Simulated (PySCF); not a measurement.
# OsO₂: singlet, from a end-on start

Aim: relax OsO₂ as a singlet from a end-on start, check by its vibrations whether the end is a minimum, and collect its spectrum and constants.

Method: PBE0, basis Os def2-TZVP with ECP60, O def2-TZVP, scalar-relativistic core potentials, no spin–orbit coupling, density fitting; program: PySCF 2.14.0.

## Step 1: The system as given

3 atoms, charge 0, spin multiplicity 1.

Bond lengths: Os1–O2 1.978 Å, O2–O3 1.445 Å. Angles: Os1–O2–O3 119.9°.

Z-matrix (Å, degrees; charge 0 multiplicity 1):
```
Os
O  1 1.9776
O  2 1.4450 1 119.89
```

## Step 2: The SCF at the typed geometry

The steps below are one call of a driver around PySCF. For each, scf.py gives the equivalent set-up of the SCF; relaxations use the driver's own optimiser. After this first run the driver tries any further starts and a stability analysis.

Input file scf.py:

```python
from pyscf import gto, scf, dft
mol = gto.M(atom='''
Os     0.000000     0.000000     0.000000
O      0.000000     0.000000     1.977600
O      1.252800     0.000000     2.697600''',
    basis={'Os': 'def2-TZVP', 'O': 'def2-TZVP'},
    ecp={'Os': 'def2-TZVP'},
    charge=0, spin=0)
mf = dft.RKS(mol, xc='PBE0')
mf.grids.atom_grid = (50, 194)
aux = {'Os': 'def2-universal-JKFIT', 'O': 'def2-universal-JKFIT'}
mf = mf.density_fit(auxbasis=aux)
mf.conv_tol = 1e-08
mf.diis_space = 10
mf.max_cycle = 60
mf.init_guess = 'minao'
mf.verbose = 4
mf.kernel()
```

Command:

```
$ OMP_NUM_THREADS=2 python axn.py task.json out
```

The program printed (excerpt; [...] marks lines left out):

```text
[... the frontier levels of the middle cycles are left out ...]
init E= -224.385024504739
  HOMO = -0.498362213715979  LUMO = -0.453130709779802  gap/eV = 1.23081
cycle= 1 E= -240.459596602074  delta_E= -16.1  |g|= 1.02  |ddm|= 7.16
  HOMO = 0.0371622544997718  LUMO = 0.03941739877915  gap/eV = 0.06137
cycle= 2 E= -234.76678950027  delta_E= 5.69  |g|= 3.95  |ddm|= 4.61
  HOMO = -0.179568090170997  LUMO = -0.15181816677973  gap/eV = 0.75511
cycle= 3 E= -240.640907944517  delta_E= -5.87  |g|= 0.56  |ddm|= 4.39
cycle= 4 E= -240.547052417094  delta_E= 0.0939  |g|= 0.907  |ddm|= 0.62
cycle= 5 E= -240.684325043926  delta_E= -0.137  |g|= 0.279  |ddm|= 0.482
cycle= 6 E= -240.7013155197  delta_E= -0.017  |g|= 0.0532  |ddm|= 0.214
cycle= 7 E= -240.701641257695  delta_E= -0.000326  |g|= 0.0502  |ddm|= 0.0623
cycle= 8 E= -240.702249128969  delta_E= -0.000608  |g|= 0.0303  |ddm|= 0.0598
cycle= 9 E= -240.702802634294  delta_E= -0.000554  |g|= 0.0161  |ddm|= 0.13
cycle= 10 E= -240.703057137256  delta_E= -0.000255  |g|= 0.00712  |ddm|= 0.0904
cycle= 11 E= -240.703206445252  delta_E= -0.000149  |g|= 0.0103  |ddm|= 0.0856
cycle= 12 E= -240.70339555562  delta_E= -0.000189  |g|= 0.0106  |ddm|= 0.119
cycle= 13 E= -240.703384041875  delta_E= 1.15e-05  |g|= 0.00931  |ddm|= 0.0105
cycle= 14 E= -240.703337522062  delta_E= 4.65e-05  |g|= 0.00974  |ddm|= 0.0275
[... 46 cycles left out ...]
SCF not converged.
init E= -224.385024504739
[... 20 cycles left out ...]
SCF not converged.
init E= -240.703486914
[... 16 cycles left out ...]
cycle= 17 E= -240.703677341758  delta_E= 5.06e-06  |g|= 0.00708  |ddm|= 0.00279
cycle= 18 E= -240.703680722272  delta_E= -3.38e-06  |g|= 0.00657  |ddm|= 0.00137
cycle= 19 E= -240.703671800313  delta_E= 8.92e-06  |g|= 0.00721  |ddm|= 0.00472
cycle= 20 E= -240.703491477629  delta_E= 0.00018  |g|= 0.0201  |ddm|= 0.0687
cycle= 21 E= -240.703500905081  delta_E= -9.43e-06  |g|= 0.0134  |ddm|= 0.0201
cycle= 22 E= -240.703493851976  delta_E= 7.05e-06  |g|= 0.0109  |ddm|= 0.0121
cycle= 23 E= -240.703586884225  delta_E= -9.3e-05  |g|= 0.00288  |ddm|= 0.0458
cycle= 24 E= -240.702817411931  delta_E= 0.000769  |g|= 0.048  |ddm|= 0.199
cycle= 25 E= -240.703294889727  delta_E= -0.000477  |g|= 0.0106  |ddm|= 0.0461
cycle= 26 E= -240.70336413301  delta_E= -6.92e-05  |g|= 0.00493  |ddm|= 0.0293
cycle= 27 E= -240.703448574324  delta_E= -8.44e-05  |g|= 0.00522  |ddm|= 0.0518
cycle= 28 E= -240.703453126907  delta_E= -4.55e-06  |g|= 0.00633  |ddm|= 0.00858
cycle= 29 E= -240.7035058519  delta_E= -5.27e-05  |g|= 0.00309  |ddm|= 0.0296
cycle= 30 E= -240.703574867803  delta_E= -6.9e-05  |g|= 0.00388  |ddm|= 0.0436
SCF not converged.
  HOMO = -0.236884666426999  LUMO = -0.175394734847176  gap/eV = 1.67323
macro= 0  E= -240.70455325326  delta_E= -0.000978385  |g|= 0.00387675  2 KF 11 JK
macro= 1  E= -240.706944528224  delta_E= -0.00239127  |g|= 0.0340443  4 KF 23 JK
macro= 2  E= -240.707184188505  delta_E= -0.00023966  |g|= 0.000126004  4 KF 16 JK
macro= 3  E= -240.707184188506  delta_E= -1.93268e-12  |g|= 3.15728e-05  1 KF 2 JK
macro X = 4  E=-240.707184188506  |g|= 3.15728e-05  total 12 KF 57 JK
converged SCF energy = -240.707184188506
```

This step, with its further starts and checks, took 23 s on 2 threads of Arm Neoverse V1, shared host.

Energies from each starting density:

```csv
start,energy (Eh)
the minimal-basis guess,-240.707184
a thermally smeared density,-240.707184
a smeared PBE density,-240.707184
```


No lower closed-shell solution turned up from the other starts or in the test of internal stability.

## Step 3: Relaxing the singlet from the end-on start

The program finds Cs symmetry in the start, which this walk keeps. The walk stops when the largest gradient is under 0.0003 Eh/bohr and the energy has settled too.

Changes to scf.py since step 2:

```diff
@@ -3,3 +3,3 @@
-Os     0.000000     0.000000     0.000000
-O      0.000000     0.000000     1.977600
-O      1.252800     0.000000     2.697600''',
+Os    -0.089477     0.000000    -0.333909
+O     -0.089477     0.000000     1.643691
+O      1.163323     0.000000     2.363691''',
@@ -16 +15,0 @@
-mf.init_guess = 'minao'
```

The optimiser's trace:

```csv
step,energy (Eh),change (kJ/mol),largest symmetric gradient (Eh/bohr)
0,-240.707184,0.00,0.09125
1,-240.748617,-108.78,0.03941
2,-240.753270,-121.00,0.02055
3,-240.756605,-129.75,0.01580
4,-240.767573,-158.55,0.02964
5,-240.791520,-221.42,0.03611
6,-240.797722,-237.71,0.03775
7,-240.801490,-247.60,0.02333
8,-240.803001,-251.57,0.01286
9,-240.803258,-252.24,0.00251
10,-240.803293,-252.33,0.00048
11,-240.803296,-252.34,0.00035
12,-240.803296,-252.34,0.00016
```

The walk took 28 s.

After 12 steps and 252.3 kJ/mol it ends at C2v: Os–O 1.865 Å (×2), O–O 1.347 Å; O–Os–O 42.3°, O–O–Os 68.8° (×2).

## Step 4: Vibrations and properties at this point

The point is checked on the finer grid, and tightened if its gradient asks for it. The Hessian and the dipole derivatives come from central differences of analytic gradients, with steps of 0.02 bohr.

Changes to scf.py since step 3:

```diff
@@ -3,3 +3,3 @@
-Os    -0.089477     0.000000    -0.333909
-O     -0.089477     0.000000     1.643691
-O      1.163323     0.000000     2.363691''',
+Os    -0.010480     0.000000    -0.248016
+O     -0.610033     0.000000     1.517674
+O      0.735884     0.000000     1.460804''',
@@ -10 +10 @@
-mf.grids.atom_grid = (50, 194)
+mf.grids.atom_grid = (75, 302)
@@ -13 +13 @@
-mf.conv_tol = 1e-08
+mf.conv_tol = 1e-10
```

This SCF starts from the last density.

Log of the central SCF (cycles and frontier levels):

```text
init E= -240.803227828796
  HOMO = -0.237683751311153  LUMO = -0.141192080973632  gap/eV = 2.62567
cycle= 1 E= -240.803227828312  delta_E= 4.85e-10  |g|= 4.99e-05  |ddm|= 3.82e-05
  HOMO = -0.23769462458517  LUMO = -0.141199389702109  gap/eV = 2.62577
cycle= 2 E= -240.803227819935  delta_E= 8.38e-09  |g|= 0.000206  |ddm|= 0.000151
  HOMO = -0.237686666063635  LUMO = -0.141194311984425  gap/eV = 2.62569
cycle= 3 E= -240.803227828811  delta_E= -8.88e-09  |g|= 1.02e-05  |ddm|= 0.000121
  HOMO = -0.237686427994376  LUMO = -0.141194040707813  gap/eV = 2.62569
cycle= 4 E= -240.803227828827  delta_E= -1.6e-11  |g|= 1.4e-06  |ddm|= 5.41e-06
  HOMO = -0.237686063967963  LUMO = -0.14119369090303  gap/eV = 2.62569
Extra cycle  E= -240.803227828828  delta_E= -2.84e-13  |g|= 3.04e-06  |ddm|= 3.17e-06
converged SCF energy = -240.803227828828
```

The whole step took 24 s.

Geometry: C2v; Os–O 1.865 Å (×2), O–O 1.347 Å; O–Os–O 42.3°, O–O–Os 68.8° (×2).

Harmonic modes (main isotopes):

```csv
symmetry,ω (cm⁻¹),IR (km/mol),μ (u)
b2,307,6.8,16.31
a1,675,12.4,18.28
a1,1114,93.7,16.09
```

Every mode is real; the point is a minimum.

Properties at this point:

| Property | Result |
| --- | --- |
| Dipole moment | 2.74 D |
| Highest occupied level | -6.47 eV |
| Lowest empty level | -3.84 eV |
| Rotational constants | 1.162, 0.2033, 0.173 cm⁻¹ |
| Zero-point energy | 12.5 kJ/mol |
| Principal polarisabilities | 46.8, 50.3, 57.3 bohr³ |
| Atomisation energy without zero-point energy | 574 kJ/mol |
| Principal traceless quadrupole moments about the centre of mass | -3.29, 1.00, 2.29 D Å |
| Entropy at 298.15 K and 1 bar | 275.0 J/(mol K) |
| Heat capacity Cp at 298.15 K | 45.0 J/(mol K) |
| Enthalpy at 298.15 K above 0 K | 11.38 kJ/mol |
| Rotational symmetry number | 2 |

Charges (e) and bond orders:

| atom | Mulliken | Löwdin | polar tensor | Mayer order to Os1 |
| --- | --- | --- | --- | --- |
| Os1 | 0.34 | 0.20 | 0.57 | – |
| O2,3 | -0.17 | -0.10 | -0.28 | 1.21 |

Outer orbital energies (eV). occupied: -14.55, -14.30, -13.90, -10.56, -8.32, -7.32, -6.49, -6.47; empty: -3.84, -2.84, -2.35, 0.19.

Mulliken populations on Os1 (outside its core potential): s 3.09, p 6.13, d 6.40, f 0.04.

## Step 5: The broken-symmetry singlet

A stability analysis found the closed shell of the lowest minimum unstable towards spin polarisation, so the unrestricted solution is followed.

The program finds C2v symmetry in the start, which may break. The walk stops when the largest gradient is under 0.0003 Eh/bohr and the energy has settled too.

Changes to scf.py since step 4:

```diff
@@ -3,3 +3,3 @@
-Os    -0.010480     0.000000    -0.248016
-O     -0.610033     0.000000     1.517674
-O      0.735884     0.000000     1.460804''',
+Os    -0.010485     0.000000    -0.248154
+O     -0.610039     0.000000     1.517535
+O      0.735879     0.000000     1.460666''',
@@ -9,2 +9,2 @@
-mf = dft.RKS(mol, xc='PBE0')
-mf.grids.atom_grid = (75, 302)
+mf = dft.UKS(mol, xc='PBE0')
+mf.grids.atom_grid = (50, 194)
@@ -13 +13 @@
-mf.conv_tol = 1e-10
+mf.conv_tol = 1e-08
```

Steps of the walk:

```csv
step,energy (Eh),change (kJ/mol),largest gradient (Eh/bohr)
0,-240.818598,0.00,0.02814
1,-240.819795,-3.14,0.00157
2,-240.819800,-3.16,0.00013
3,-240.819800,-3.16,0.00001
```

The walk took 9.3 s.

Geometry (Å) and forces (eV/Å) at some steps:

```
step 0
Os  -0.010   0.000  -0.248   0.006   0.000   0.099
O   -0.610   0.000   1.518  -1.448   0.000   0.012
O    0.736   0.000   1.461   1.441   0.000  -0.111
step 1
Os  -0.010   0.000  -0.242   0.005   0.000   0.074
O   -0.635   0.000   1.515   0.076   0.000  -0.039
O    0.760   0.000   1.456  -0.081   0.000  -0.035
step 2
Os  -0.010   0.000  -0.241   0.001   0.000  -0.005
O   -0.634   0.000   1.515   0.006   0.000   0.002
O    0.759   0.000   1.456  -0.007   0.000   0.002
step 3
Os  -0.010   0.000  -0.241   0.001   0.000   0.000
O   -0.633   0.000   1.515   0.000   0.000   0.000
O    0.759   0.000   1.456  -0.001   0.000   0.000
```

It settles in C2v symmetry, 3.2 kJ/mol below the start, after 3 steps: Os–O 1.863 Å (×2), O–O 1.394 Å; O–Os–O 43.9°, O–O–Os 68.0° (×2).

## Step 6: Vibrations and properties at this point

The same treatment as at the point before.

Changes to scf.py since step 5:

```diff
@@ -3,3 +3,3 @@
-Os    -0.010485     0.000000    -0.248154
-O     -0.610039     0.000000     1.517535
-O      0.735879     0.000000     1.460666''',
+Os    -0.010415    -0.000000    -0.246616
+O     -0.633699    -0.000000     1.509271
+O      0.758694     0.000000     1.450468''',
@@ -10 +10 @@
-mf.grids.atom_grid = (50, 194)
+mf.grids.atom_grid = (75, 302)
@@ -13 +13 @@
-mf.conv_tol = 1e-08
+mf.conv_tol = 1e-10
```

Log of the central SCF (cycles and frontier levels):

```text
init E= -240.819736539969
[... the frontier-level lines of each cycle are left out ...]
cycle= 1 E= -240.819736539853  delta_E= 1.15e-10  |g|= 2.24e-05  |ddm|= 1.76e-05
cycle= 2 E= -240.819736538868  delta_E= 9.85e-10  |g|= 5.82e-05  |ddm|= 3.77e-05
cycle= 3 E= -240.819736540042  delta_E= -1.17e-09  |g|= 2.02e-06  |ddm|= 2.77e-05
cycle= 4 E= -240.819736540049  delta_E= -7.05e-12  |g|= 1.6e-06  |ddm|= 3e-06
Extra cycle  E= -240.819736540057  delta_E= -7.45e-12  |g|= 3.24e-06  |ddm|= 6.2e-06
converged SCF energy = -240.819736540057  <S^2> = 0.94303504  2S+1 = 2.1845229
```

The whole step took 65 s on 2 threads of Arm Neoverse V1, shared host.

Geometry: C2v; Os–O 1.863 Å (×2), O–O 1.394 Å; O–Os–O 43.9°, O–O–Os 68.0° (×2).

Harmonic modes (main isotopes):

```csv
ω (cm⁻¹),IR (km/mol)
567,22.6
661,16.4
1025,94.5
```

All wavenumbers are real: a minimum.

Here the density breaks the symmetry of the frame, and no labels are given.

Properties at this point:

```yaml
Dipole_moment: 3.65 D
Highest_occupied_level: -6.63 eV
Lowest_empty_level: -3.11 eV
Rotational_constants: 1.085, 0.2059, 0.1731 cm⁻¹
Zero-point_energy: 13.5 kJ/mol
Principal_polarisabilities: 46.7, 52.7, 57.9 bohr³
Atomisation_energy_without_zero-point_energy: 617 kJ/mol
Principal_traceless_quadrupole_moments_about_the_centre_of_mass: -2.67, 0.24, 2.43 D Å
Entropy_at_298.15_K_and_1_bar: 271.8 J/(mol K)
Heat_capacity_Cp_at_298.15_K: 43.1 J/(mol K)
Enthalpy_at_298.15_K_above_0_K: 10.81 kJ/mol
Rotational_symmetry_number: 2
Spin_squared_⟨S²⟩: 0.943
```

Populations by atom (charges in e):

```csv
atom,Mulliken,Löwdin,polar tensor,spin (Mulliken),Mayer order to Os1
Os1,0.41,0.27,0.75,0.00,–
O2,-0.21,-0.14,-0.37,0.13,1.16
O3,-0.21,-0.14,-0.37,-0.13,1.16
```

Outer orbital energies (eV). α occupied: -13.95, -13.63, -13.30, -10.43, -8.31, -6.98, -6.96, -6.63; empty: -3.11, -3.10, -2.24, 0.22. β occupied: -13.95, -13.63, -13.30, -10.43, -8.31, -6.98, -6.96, -6.63; empty: -3.11, -3.10, -2.24, 0.22.

Mulliken populations on Os1 (outside its core potential): s 3.01, p 6.13, d 6.41, f 0.04.

## Step 7: The points found, side by side

| spin | group | bonds | imaginary modes (cm⁻¹) | ΔE (kJ/mol) | with zero-point energy |
| --- | --- | --- | --- | --- | --- |
| broken-symmetry (Ms = 0) | C2v (density of lower symmetry) | Os–O 1.863 Å (×2), O–O 1.394 Å | none | 0.0 | 0.0 |
| singlet | C2v | Os–O 1.865 Å (×2), O–O 1.347 Å | none | 43.3 | 42.4 |

## Step 8: What came out

| quantity | value |
| --- | --- |
| minimum | broken-symmetry (Ms = 0), C2v |
| geometry | Os–O 1.863 Å (×2), O–O 1.394 Å; O–Os–O 43.9°, O–O–Os 68.0° (×2) |
| wavenumbers (cm⁻¹) | 567, 661, 1025 |
| dipole moment | 3.65 D |
| highest occupied, lowest empty level (either spin) | -6.63, -3.11 eV |
| polar-tensor charge of Os1 | +0.75 e |
| zero-point energy | 13.5 kJ/mol |
| entropy at 298.15 K | 271.8 J/(mol K) |
| atomisation energy (no zero-point energy) | 617 kJ/mol |
| ⟨S²⟩ | 0.943 |

The end-on start (Cs) ends in a minimum of C2v symmetry. The determinant is spin-contaminated (⟨S²⟩ = 0.94 against 0.00), so it is no pure spin state. The strongest infrared band lies at 1025 cm⁻¹. Only this shape and spin were tried, so other structures or states may lie lower. The determinant is spin-contaminated (⟨S²⟩ = 0.94, pure value 0.00). The SCF density has lower symmetry than the nuclear frame. With an element this heavy the missing spin–orbit coupling can shift these numbers.

The search up to here took 2.5 min.
